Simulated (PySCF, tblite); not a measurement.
**C3H12B2Si: geometry, infrared bands and NMR shifts**

Aim: predict the infrared bands and NMR shifts of C3H12B2Si (`BB[SiH2]C(C)C`).

Computed with tblite 0.8.0 and PySCF 2.14.0, with density-fitted response routines of our own, on a single molecule in the gas phase. Atoms count from 0, in the outputs and in this text.

## Step 1: The molecule as given

18 atoms, charge 0, multiplicity 1; geometry from: force field or distance geometry start.

Bonds of the start (Å): B0–B1 1.67, B1–Si2 1.92, Si2–C3 1.88, C3–C4 1.54, C3–C5 1.53, B0–H6 1.18, B0–H7 1.17, B1–H8 1.18, Si2–H9 1.47, Si2–H10 1.48, C3–H11 1.12, C4–H12 1.11, C4–H13 1.11, C4–H14 1.11, C5–H15 1.11, C5–H16 1.10, C5–H17 1.11.

## Step 2: Geometry optimisation with GFN2-xTB

Job settings and geometry (Å):

```
{"job": {"kind": "relax", "xc": "GFN2-xTB", "basis": "xTB"}, "charge": 0, "multiplicity": 1}
B      2.980500    -0.449900     0.449400
B      1.985000    -0.558100    -0.887900
Si     0.414400     0.546400    -1.012800
C     -0.740700     0.251100     0.437900
C     -1.241900    -1.204000     0.449600
C     -1.917500     1.224400     0.406700
H      2.713900     0.318700     1.310800
H      3.934800    -1.129000     0.541500
H      2.247000    -1.339700    -1.732500
H      0.811800     1.960600    -1.017100
H     -0.306100     0.243000    -2.269600
H     -0.163100     0.415500     1.379500
H     -1.907800    -1.377500     1.326700
H     -0.380500    -1.907300     0.511000
H     -1.813500    -1.410500    -0.485200
H     -1.541200     2.271900     0.455400
H     -2.512400     1.089400    -0.512100
H     -2.571400     1.061200     1.290500
```

The run is started by

```sh
OMP_NUM_THREADS=1 python probes_run.py task.json out
```

This one command runs all jobs of the session in turn.

Output:

```text
step      E/eV     max force
  0    -453.17790    1.102
  1    -453.25481    0.511
  2    -453.29546    0.405
  3    -453.31036    0.391
  4    -453.33067    0.271
  5    -453.34200    0.229
  6    -453.35352    0.265
  7    -453.36231    0.314
  8    -453.36851    0.187
  9    -453.37172    0.115
 10    -453.37391    0.130
 11    -453.37590    0.176
 12    -453.37768    0.136
 13    -453.37910    0.144
 14    -453.38045    0.138
 15    -453.38205    0.126
 16    -453.38429    0.147
 17    -453.38812    0.201
 18    -453.39550    0.408
 19    -453.40502    0.591
 20    -453.42116    0.560
 21    -453.47525    0.664
 22    -453.49976    0.476
 23    -453.55861    0.987
 24    -453.61253    0.917
 25    -453.70391    1.030
 26    -453.76314    0.668
 27    -453.79327    0.613
 28    -453.80900    0.554
 29    -453.83104    0.350
 30    -453.84350    0.200
 31    -453.85431    0.231
 32    -453.86184    0.263
 33    -453.87534    0.244
 34    -453.88704    0.218
 35    -453.89600    0.182
 36    -453.90129    0.197
 37    -453.90681    0.228
 38    -453.91384    0.226
 39    -453.92047    0.161
 40    -453.92542    0.137
 41    -453.92901    0.128
 42    -453.93221    0.170
 43    -453.93563    0.160
 44    -453.93855    0.098
 45    -453.94088    0.106
 46    -453.94215    0.098
 47    -453.94478    0.113
 48    -453.94751    0.129
 49    -453.95057    0.164
 50    -453.95333    0.151
 51    -453.95605    0.140
 52    -453.95832    0.125
 53    -453.95985    0.097
 54    -453.96086    0.067
 55    -453.96178    0.080
 56    -453.96267    0.075
 57    -453.96352    0.067
 58    -453.96434    0.086
 59    -453.96520    0.071
 60    -453.96614    0.089
 61    -453.96712    0.076
 62    -453.96792    0.052
 63    -453.96840    0.055
 64    -453.96880    0.053
 65    -453.96930    0.060
 66    -453.96986    0.066
 67    -453.97033    0.050
 68    -453.97065    0.041
 69    -453.97088    0.038
 70    -453.97112    0.035
 71    -453.97144    0.041
 72    -453.97183    0.041
 73    -453.97221    0.042
 74    -453.97248    0.034
 75    -453.97263    0.029
 76    -453.97274    0.025
 77    -453.97282    0.017
 78    -453.97288    0.015
 79    -453.97293    0.018
 80    -453.97299    0.023
 81    -453.97307    0.022
 82    -453.97314    0.017
 83    -453.97321    0.021
 84    -453.97327    0.023
 85    -453.97336    0.022
 86    -453.97345    0.021
 87    -453.97351    0.018
 88    -453.97356    0.016
 89    -453.97361    0.018
 90    -453.97368    0.027
 91    -453.97377    0.026
 92    -453.97384    0.021
 93    -453.97389    0.019
 94    -453.97393    0.020
 95    -453.97400    0.023
 96    -453.97407    0.025
 97    -453.97413    0.016
 98    -453.97416    0.014
 99    -453.97418    0.014
100    -453.97421    0.014
101    -453.97426    0.017
102    -453.97429    0.012
103    -453.97432    0.009
```

Step by step: (not every step is listed)

| step | energy from step 0 (eV) | largest force (eV/Å) |
| --- | --- | --- |
| 0 | 0.0000 | 1.1024 |
| 1 | -0.0769 | 0.5106 |
| 2 | -0.1176 | 0.4045 |
| 3 | -0.1325 | 0.3906 |
| 4 | -0.1528 | 0.2714 |
| 5 | -0.1641 | 0.2289 |
| 6 | -0.1756 | 0.2650 |
| 7 | -0.1844 | 0.3140 |
| 8 | -0.1906 | 0.1871 |
| 17 | -0.2102 | 0.2008 |
| 26 | -0.5852 | 0.6679 |
| 35 | -0.7181 | 0.1820 |
| 44 | -0.7606 | 0.0983 |
| 53 | -0.7819 | 0.0965 |
| 62 | -0.7900 | 0.0521 |
| 71 | -0.7935 | 0.0414 |
| 80 | -0.7951 | 0.0234 |
| 89 | -0.7957 | 0.0182 |
| 98 | -0.7963 | 0.0142 |
| 99 | -0.7963 | 0.0140 |
| 100 | -0.7963 | 0.0142 |
| 101 | -0.7964 | 0.0174 |
| 102 | -0.7964 | 0.0121 |
| 103 | -0.7964 | 0.0093 |

Close pairs (by a distance rule), those that changed most:

| bond | before (Å) | after (Å) | change (Å) |
| --- | --- | --- | --- |
| B0–B1 | 1.671 | 1.595 | -0.075 |
| B1–Si2 | 1.924 | 1.972 | +0.048 |
| Si2–C3 | 1.878 | 1.925 | +0.047 |
| C5–H15 | 1.114 | 1.087 | -0.027 |
| C4–H14 | 1.115 | 1.089 | -0.026 |
| C4–H13 | 1.114 | 1.089 | -0.025 |
| C4–H12 | 1.115 | 1.091 | -0.024 |
| C5–H17 | 1.111 | 1.090 | -0.021 |

The final coordinates are the input of the step that follows.

## Step 3: Harmonic vibrations with GFN2-xTB

Job settings and geometry (Å):

```
{"job": {"kind": "ir", "xc": "GFN2-xTB", "basis": "xTB"}, "charge": 0, "multiplicity": 1}
B      3.083838    -0.483213     0.351628
B      1.974622    -0.765925    -0.759376
Si     0.509383     0.536315    -0.975225
C     -0.764869     0.280016     0.444712
C     -1.265753    -1.161149     0.482472
C     -1.942674     1.240841     0.330219
H      2.958228    -0.809365     1.474955
H      4.071246     0.119824     0.141262
H      1.910185    -1.703526    -1.462612
H      0.889057     1.964932    -0.918768
H     -0.263969     0.431247    -2.234078
H     -0.259244     0.483415     1.395937
H     -1.980385    -1.301736     1.294156
H     -0.441687    -1.857507     0.629739
H     -1.764974    -1.415010    -0.451053
H     -1.599454     2.272449     0.334603
H     -2.485180     1.068991    -0.596825
H     -2.637131     1.105717     1.159972
```

Output:

```text
mode    cm-1     km/mol
  1      16.8      0.23
  2      42.6      0.13
  3     101.1      0.57
  4     144.1      0.82
  5     221.6      0.13
  6     232.7      0.16
  7     252.4      1.44
  8     303.4      0.55
  9     322.4      0.99
 10     380.7      3.92
 11     424.2      0.40
 12     458.5     47.91
 13     574.8      6.70
 14     612.7     29.20
 15     654.3     12.23
 16     677.3    253.51
 17     731.2     17.03
 18     746.7    115.17
 19     837.4    254.07
 20     872.5     90.75
 21     944.9      4.78
 22     948.0     13.54
 23     992.7     13.73
 24     993.9      1.02
 25    1036.1     19.03
 26    1136.8      2.47
 27    1168.4      7.34
 28    1179.3      1.66
 29    1271.3      6.52
 30    1314.6      0.64
 31    1412.2      1.81
 32    1424.7      0.22
 33    1502.4      0.24
 34    1508.5      1.88
 35    1513.4      1.57
 36    1516.9      3.63
 37    2114.6    470.84
 38    2140.9    256.65
 39    2581.7    116.83
 40    2591.2    117.95
 41    2609.6     79.39
 42    2910.7     54.92
 43    2991.0      1.11
 44    2995.1    114.25
 45    3012.8     41.01
 46    3021.8     14.20
 47    3028.6     66.04
 48    3036.9     31.35
```

Which atoms move in the most intense modes:

| cm⁻¹ | km/mol | atoms |
| --- | --- | --- |
| 677 | 253.5 | H10 34 %, H9 24 %, Si2 13 %, H8 10 % |
| 747 | 115.2 | H8 30 %, H6 18 %, H7 18 %, B0 14 % |
| 837 | 254.1 | H9 48 %, H10 47 % |
| 2115 | 470.8 | H10 76 %, H9 20 % |
| 2141 | 256.6 | H9 77 %, H10 21 % |
| 2582 | 116.8 | H6 73 %, H7 20 % |
| 2591 | 118.0 | H7 71 %, H6 18 %, B0 10 % |
| 2995 | 114.2 | H12 49 %, H17 40 % |

## Step 4: Nuclear shieldings: PBE0/pcSseg-1

The job, as its differences from that of step 3:

```diff
@@ -1,2 +1,2 @@
-{"job": {"kind": "ir", "xc": "GFN2-xTB", "basis": "xTB"}, "charge": 0, "multiplicity": 1}
+{"job": {"kind": "nmr", "xc": "PBE0", "basis": "pcSseg-1"}, "charge": 0, "multiplicity": 1}
 B      3.083838    -0.483213     0.351628
```

Method: GIAO PBE0/pcSseg-1 NMR shielding, non-relativistic, gas phase.

Output:

```text
coarse grid: 14496 points
cycle   1  E = -460.2034510439  dE =  1.613e-01  |g| = 3.842e-01  |ddm| = 3.542e+00
cycle   2  E = -460.1942729207  dE =  9.178e-03  |g| = 4.396e-01  |ddm| = 7.645e-01
cycle   3  E = -460.2462474772  dE = -5.197e-02  |g| = 5.267e-02  |ddm| = 4.365e-01
cycle   4  E = -460.2469178545  dE = -6.704e-04  |g| = 2.144e-02  |ddm| = 7.783e-02
cycle   5  E = -460.2470425028  dE = -1.246e-04  |g| = 4.380e-03  |ddm| = 2.212e-02
cycle   6  E = -460.2470471748  dE = -4.672e-06  |g| = 9.556e-04  |ddm| = 4.995e-03
final grid: 132432 points
cycle   7  E = -460.2803941959  dE = -4.231e-05  |g| = 7.739e-03  |ddm| = 2.908e-02
cycle   8  E = -460.2803873235  dE =  6.872e-06  |g| = 9.333e-03  |ddm| = 1.499e-02
cycle   9  E = -460.2804103192  dE = -2.300e-05  |g| = 8.499e-04  |ddm| = 8.532e-03
cycle  10  E = -460.2804105193  dE = -2.002e-07  |g| = 1.974e-04  |ddm| = 1.063e-03
cycle  11  E = -460.2804105289  dE = -9.549e-09  |g| = 4.832e-05  |ddm| = 2.022e-04
cycle  12  E = -460.2804105295  dE = -6.007e-10  |g| = 1.214e-05  |ddm| = 6.357e-05
converged SCF energy = -460.2804105295

GIAO shielding tensors (ppm)
atom      isotropic    diamagn.    paramagn.     s11        s22        s33       span
  0 B        0.553     195.509    -194.956   -128.874      2.782    127.752    256.626
  1 B      -27.547     203.215    -230.761   -172.670    -41.191    131.221    303.891
  2 Si     416.048     882.479    -466.430    379.269    392.131    476.745     97.476
  3 C      164.562     251.094     -86.532    159.261    163.327    171.100     11.839
  4 C      161.966     249.223     -87.257    145.680    154.965    185.253     39.573
  5 C      161.179     246.869     -85.690    143.518    153.131    186.889     43.371
  6 H       21.874      29.222      -7.347      9.380     25.693     30.550     21.170
  7 H       21.856      28.977      -7.121     10.330     24.961     30.276     19.945
  8 H       18.729      30.335     -11.606      2.036     25.056     29.095     27.059
  9 H       27.497      30.947      -3.450     24.969     25.260     32.261      7.292
 10 H       27.893      30.936      -3.044     25.456     26.082     32.140      6.685
 11 H       30.417      34.086      -3.669     27.072     28.093     36.085      9.013
 12 H       30.452      30.806      -0.354     26.333     27.813     37.209     10.876
 13 H       30.835      32.286      -1.451     26.072     29.172     37.260     11.188
 14 H       30.667      31.640      -0.973     27.266     29.098     35.638      8.372
 15 H       30.248      30.174       0.074     25.630     28.304     36.810     11.181
 16 H       30.713      30.398       0.315     27.295     29.043     35.802      8.506
 17 H       30.414      29.666       0.748     26.323     27.744     37.176     10.853
```

It took 41 s on 1 thread of Arm Neoverse N1, shared host; peak memory 0.76 GiB.

The references, computed at this level on geometries of the same kind, shield at (ppm): ¹H TMS 31.72, ¹³C TMS 186.9, ²⁹Si TMS 349.2, ¹¹B BF3·OEt2 100.1. Their shielding less the atom's gives the shift. The references are single molecules in the gas phase. Atoms listed in one row are averaged.

| atoms | environment | σ (ppm) | δ (ppm) | δ scaled to CDCl3 |
| --- | --- | --- | --- | --- |
| C4, C5 | methyl carbon | 161.6 | 25.4 | 22.8 |
| C3 | sp3 CH bonded to Si | 164.6 | 22.4 | 19.9 |
| H8 | hydrogen on a boron bonded to B, Si | 18.73 | 12.99 | – |
| H6, H7 | hydrogen on a boron bonded to B | 21.87 | 9.85 | – |
| H9, H10 | hydrogen on a silicon bonded to C, B | 27.69 | 4.02 | – |
| H11 | hydrogen on an sp3 CH bonded to Si | 30.42 | 1.30 | 1.33 |
| H12, H13, H14, H15, H16, H17 | hydrogen on a methyl carbon | 30.55 | 1.16 | 1.20 |
| B1 | boron bonded to B, Si, H | -27.5 | 127.6 | – |
| B0 | boron bonded to B, 2 H | 0.6 | 99.5 | – |
| Si2 | silicon bonded to C, B, 2 H | 416.0 | -66.9 | – |

The scaled column applies a straight-line fit of computed shieldings to shifts measured in CDCl3 (root-mean-square error 0.16 ppm for H, 1.9 ppm for C).

Charges from the same density, by scheme (e):

| atoms | Mulliken | IAO | Hirshfeld | ESP fit |
| --- | --- | --- | --- | --- |
| B0 | -0.01 | -0.10 | 0.06 | 0.07 |
| B1 | -0.34 | -0.23 | 0.03 | 0.08 |
| Si2 | 0.49 | 0.60 | 0.27 | 0.22 |
| C3 | -0.62 | -0.33 | -0.09 | 0.28 |
| C4, C5 | -0.23 | -0.41 | -0.12 | -0.49 |

Mayer bond orders: B0–B1 1.13, B1–Si2 0.92, Si2–C3 0.87, C3–C4 1.03, C3–C5 1.04.

## Step 5: Summary of results

```
                                                               quantity                              value
                              strongest single infrared mode (GFN2-xTB)              2115 cm⁻¹, 471 km/mol
                                           zero-point energy (GFN2-xTB)                      87.9 kcal/mol
¹³C shifts against TMS (PBE0/pcSseg-1, means over atoms taken as alike)                     25.4, 22.4 ppm
 ¹H shifts against TMS (PBE0/pcSseg-1, means over atoms taken as alike)  12.99, 9.85, 4.02, 1.30, 1.16 ppm
                            ¹¹B shifts against BF3·OEt2 (PBE0/pcSseg-1)                    127.6, 99.5 ppm
                                ²⁹Si shifts against TMS (PBE0/pcSseg-1)                          -66.9 ppm
```

Relaxing lowered the energy by 0.796 eV in 103 steps; the close pair that moved most is B0–B1, from 1.671 to 1.595 Å. No mode is imaginary among the 48: a minimum at this level. The strongest single mode, at 2115 cm⁻¹, moves mainly H10. Unscaled tight-binding wavenumbers are off by several per cent, some by more. Its intensities can rank the bands wrongly. At PBE0/pcSseg-1: The widest tensor belongs to B1: span 304 ppm, with a paramagnetic part of -231 ppm.
